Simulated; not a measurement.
**BrFHOSn: vertical energies of changing the electron count from a Python script**

What does it cost to change the electron count of BrFHOSn? The task is vertical energies of changing the electron count, for BrFHOSn.

All numbers are computed with an electronic-structure code through its Python package. Level of theory: MP2/def2-SVPD.

## 1. Starting point

Bond lengths: O1–Sn2 1.952 Å, Sn2–F3 1.914 Å, Sn2–Br4 2.480 Å, O1–H5 1.055 Å. Angles: O1–Sn2–F3 108.0°, O1–Sn2–Br4 109.8°, F3–Sn2–Br4 108.0°, Sn2–O1–H5 103.5°.

No structure file is read: the coordinates are typed or built in the script.

## 2. The script

brfhosn.py reads:

```python
"""Vertical ionisation energy and electron affinity of BrFHOSn."""

import dft
from ase import Atoms


def total_energy(molecule, charge=0, unpaired=0):
    calc = molecule.calculation().basis(gaussian="def2-SVPD").correlation("MP2")
    if charge:
        calc = calc.charge(charge)
    if unpaired:
        calc = calc.spin("collinear", total=unpaired)
    return calc.run().report["free_energy_ev"]


def main() -> None:
    atoms = Atoms(["O", "Sn", "F", "Br", "H"], positions=[
        (0.4198, 1.3946, 0.1559),
        (-0.1182, -0.4437, 0.5341),
        (1.4646, -1.4636, 0.8781),
        (-1.2396, -1.4151, -1.453),
        (-0.4767, 1.8541, -0.1565),
    ])
    geometry = dft.Crystal.molecule_from_ase(atoms)

    # total-energy differences at one geometry
    parent = total_energy(geometry, 0, 1)
    cation = total_energy(geometry, 1, 0)
    print(f"E(N)   = {parent:.5f} eV")
    print(f"E(N-1) = {cation:.5f} eV  (0 unpaired)")
    print(f"vertical ionisation energy {cation - parent:.3f} eV")
    other = total_energy(geometry, 1, 2)
    print(f"to the state with 2 unpaired electrons: {other - parent:.3f} eV")
    anion = total_energy(geometry, -1, 0)
    print(f"E(N+1) = {anion:.5f} eV  (0 unpaired)")
    print(f"vertical electron affinity {parent - anion:.3f} eV" + ("" if anion < parent else " (unbound in this basis)"))
    print(f"fundamental gap IP - EA = {cation + anion - 2 * parent:.3f} eV")


if __name__ == "__main__":
    main()
```

## 3. The calls as engine input

The engine receives this input (first run):

```yaml
crystal:
  periodic: [false, false, false]
  atoms:
    - { symbol: O, position_ang: [0.4198, 1.3946, 0.1559] }
    - { symbol: Sn, position_ang: [-0.1182, -0.4437, 0.5341] }
    - { symbol: F, position_ang: [1.4646, -1.4636, 0.8781] }
    - { symbol: Br, position_ang: [-1.2396, -1.4151, -1.453] }
    - { symbol: H, position_ang: [-0.4767, 1.8541, -0.1565] }
basis:
  gaussian:
    orbitals: def2-SVPD
magnetization:
  spin_polarized: true
  initial_magnetization: 1.0
correlation:
  method: mp2
```

## 4. Launch

Started as:

```
> python brfhosn.py
```

The log of the run:

```text
E(N)   = -80573.21151 eV
E(N-1) = -80563.92108 eV  (0 unpaired)
vertical ionisation energy 9.290 eV
to the state with 2 unpaired electrons: 11.231 eV
E(N+1) = -80575.81978 eV  (0 unpaired)
vertical electron affinity 2.608 eV
fundamental gap IP - EA = 6.682 eV
```

Run time: 69 s. Hardware: 1 thread of Arm Neoverse V2, shared host; peak memory 0.71 GiB.

## 5. Inputs of later runs

The engine's inputs for the other runs:

Run 2, against run 1:

```diff
@@ -12,3 +12 @@
-magnetization:
-  spin_polarized: true
-  initial_magnetization: 1.0
+total_charge: 1.0
```

Run 3, against run 1:

```diff
@@ -14 +14,2 @@
-  initial_magnetization: 1.0
+  initial_magnetization: 2.0
+total_charge: 1.0
```

Run 4, against run 1:

```diff
@@ -12,3 +12 @@
-magnetization:
-  spin_polarized: true
-  initial_magnetization: 1.0
+total_charge: -1.0
```

## 6. What each run gave

From the records of these 4 runs:

| run | system | unpaired or total moment | energy (eV) | <S²> | iterations in all | CPU time (s) |
| --- | --- | --- | --- | --- | --- | --- |
| 1 | BrFHOSn | 1 | -80573.2115 | 0.76 | 28 | 9.4 |
| 2 | BrFHOSn, charge +1 | not set | -80563.9211 | 0.00 | 26 | 5.6 |
| 3 | BrFHOSn, charge +1 | 2 | -80561.9804 | 2.03 | 191 | 50 |
| 4 | BrFHOSn, charge -1 | not set | -80575.8198 | 0.00 | 14 | 3.6 |

Totals carry meaning only in balanced differences at one level of theory.

## 7. Summary of results

```
                  quantity     value
vertical ionisation energy  9.290 eV
vertical electron affinity  2.608 eV
             runs compared         4
```

**Reading.** The ionisation energy is a difference of two total energies at the neutral geometry. The anion lies below the neutral molecule at this geometry. The dearest, run 3, took some 14 times as long as run 4. The geometry is a force-field or estimated start, not a minimum of this method, and the basis set is short of its limit. All parts are taken at fixed geometry, without zero-point energy. At an unrelaxed start these energies can be a whole eV from those at the minimum, and a small affinity can change sign. def2 sets replace the cores of elements past krypton by effective core potentials. The species is open-shell (spin multiplicity 2). 
